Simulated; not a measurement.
# ZnO: the cost of one run

Method: DFT PBE+D3(BJ), scalar-relativistic, plane waves, PAW.

31 further runs of the same task are left out: 31 set aside as unsound or not needed.

## Step 1: The structure to begin with

The structure is hexagonal, space group P-6m2 (No. 187). The conventional cell has a = 3.277 Å, b = 3.277 Å, c = 28.000 Å, α = 90.00°, β = 90.00°, γ = 120.00°. Zn (site symmetry -6m2) is surrounded by 3 O at 1.89 Å. Around O (site symmetry -6m2) lie 3 Zn at 1.89 Å.

Structure file:

```cif
data_structure
_symmetry_space_group_name_H-M 'P-6m2'
_symmetry_Int_Tables_number 187
_cell_length_a 3.2770
_cell_length_b 3.2770
_cell_length_c 28.0000
_cell_angle_alpha 90.000
_cell_angle_beta 90.000
_cell_angle_gamma 120.000
_cell_volume 260.40
loop_
_atom_site_label
_atom_site_type_symbol
_atom_site_symmetry_multiplicity
_atom_site_Wyckoff_symbol
_atom_site_fract_x
_atom_site_fract_y
_atom_site_fract_z
_atom_site_occupancy
Zn1 Zn 1 d 0.33333 0.66667 0.50000 1
O1 O 1 f 0.66667 0.33333 0.50000 1
```

This is the geometry of the first run shown, built on a cell relaxed beforehand with the same method.

## Step 2: What is varied

Atoms count from 1 in the order of the input.

The lattice constant and the buckling of a sheet are varied, nothing relaxed.

- lattice constant a of the sheet (both vectors scaled alike): 8 values from 3.108 to 3.403 Å
- buckling: height of Zn1 above O2: 8 values from 0.000 to 1.000 Å

Nothing else is relaxed. Points are written as (first, second).

## Step 3: The run at (3.277 Å, 0.000 Å)

The sheet is isolated along c: the input cuts the Coulomb interaction between periodic copies.

The input, input.yaml:

```yaml
crystal:
  lattice:
    - [3.277, 0.0, 0.0]
    - [-1.6385, 2.8379652482, 0.0]
    - [0.0, 0.0, 28.0]
  atoms:
    - { symbol: Zn, position: [0.3333333333, 0.6666666667, 0.5] }
    - { symbol: O, position: [0.6666666667, 0.3333333333, 0.5] }
  periodic: [true, true, false]
basis:
  ecutwfc: 420
kpoints:
  mp_grid: { grid: [9, 9, 1] }
hamiltonian:
  xc: pbe
  pseudopotentials: { kind: paw, paw: { folder: soft_1 } }
  dispersion: d3bj
scf:
  occupations: { method: gaussian, width: 0.02 }
output:
  forces: true
  stress: true
  eigenvalues: true
```

The run is started by

```bash
$ dft run input.yaml --threads 1 --pin off --max-ram 3072MiB --backend cpu --events-out ev --progress --plain --runs-dir out
```

Q: Estimate wall time and peak memory on 1 thread of Arm Neoverse V1, shared host.

About 5.7 s, with a peak of 0.38 GiB.
